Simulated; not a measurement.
This script for energies of removing a hydrogen of C3H7FSi, SMILES FC=CC[SiH3] with the program's Python interface holds a mistake.

`bde.py`
```python
"""Cost of removing each kind of hydrogen from C3H7FSi, fragments frozen."""

import dft as az
from ase import Atoms

config = {
    "basis": "def2-SVPD",
    "functional": "CAM-B3LYP",
}


def total_energy(molecule, charge=0, unpaired=0):
    calc = (
        molecule.calculation()
        .basis(gaussian=config["basis"])
        .functional(config["functional"])
        .stress()
    )
    if charge:
        calc = calc.charge(charge)
    if unpaired:
        calc = calc.spin("collinear", total=unpaired)
    report = calc.run().report
    if report["published_state_doubts"]:
        print("  doubts:", report["published_state_doubts"])
    return report["free_energy_ev"]

def without(molecule, index):
    rest = az.Crystal.molecule()
    for i, site in enumerate(molecule.cartesian_sites):
        if i != index:
            rest = rest.atom(site.symbol, site.position_ang)
    return rest


def main() -> None:
    atoms = Atoms(["F", "C", "C", "C", "Si", "H", "H", "H", "H", "H", "H", "H"], positions=[
        (-2.5615, -0.4013, 0.1553),
        (-1.9111, 0.7347, 0.4878),
        (-0.6703, 0.9134, 0.103),
        (0.2068, -0.054, -0.7347),
        (1.5942, -0.8816, 0.0977),
        (-2.5033, 1.4298, 1.0836),
        (-0.1022, 1.8261, 0.4263),
        (-0.4916, -0.8379, -1.1096),
        (0.4992, 0.4879, -1.5743),
        (1.1559, -1.6701, 1.314),
        (2.5412, 0.1632, 0.6004),
        (2.3196, -1.7654, -0.8156),
    ])
    c3h7fsi = az.Crystal.molecule_from_ase(atoms)

    whole = total_energy(c3h7fsi, 0)
    hydrogen = total_energy(az.Crystal.molecule().atom("H", (0, 0, 0)), 0, 1)
    print(f"E(molecule) = {whole:.5f} eV, E(H) = {hydrogen:.5f} eV")
    for index in [5, 6, 8]:
        radical = total_energy(without(c3h7fsi, index), 0, 1)
        print(f"H{index}: homolysis {96.485332 * (radical + hydrogen - whole):.1f} kJ/mol")
        anion = total_energy(without(c3h7fsi, index), -1)
        print(f"H{index}: loss of a proton {96.485332 * (anion - whole):.1f} kJ/mol")


if __name__ == "__main__":
    main()
```

```console
$ python bde.py
Traceback (most recent call last):
  File "bde.py", line 64, in <module>
    main()
    ~~~~^^
  File "bde.py", line 53, in main
    whole = total_energy(c3h7fsi, 0)
  File "bde.py", line 23, in total_energy
    report = calc.run().report
             ~~~~~~~~^^
  ...
dft.RefusalError: invalid value for `basis.gaussian`: such a run doesn't read output.stress; remove what it names
```
(Library frames cut from the traceback.)

What is wrong, and how is it mended?

The fault: a molecule has no stress. The change:

```diff
--- before
+++ after
@@ -16,3 +16,2 @@
         .functional(config["functional"])
-        .stress()
     )
```

After the fix:

```console
$ python bde.py
E(molecule) = -13809.60512 eV, E(H) = -13.54842 eV
H5: homolysis 506.2 kJ/mol
H5: loss of a proton 1674.0 kJ/mol
H6: homolysis 494.6 kJ/mol
H6: loss of a proton 1687.5 kJ/mol
H8: homolysis 441.4 kJ/mol
H8: loss of a proton 1619.1 kJ/mol
```

What to keep in mind:
- Total energies depend on the basis set; only differences at equal settings carry meaning.
- The geometry is a force-field or estimated start, not a minimum of this method, and the basis set is short of its limit. All parts are taken at fixed geometry, without zero-point energy.
- The whole script took 81 s on 1 thread of AMD EPYC 7R43 64-Core Processor (Zen 3), with other jobs on the host, peak memory 0.63 GiB.

(Lines on the test bed's own set-up are left out of the output.)
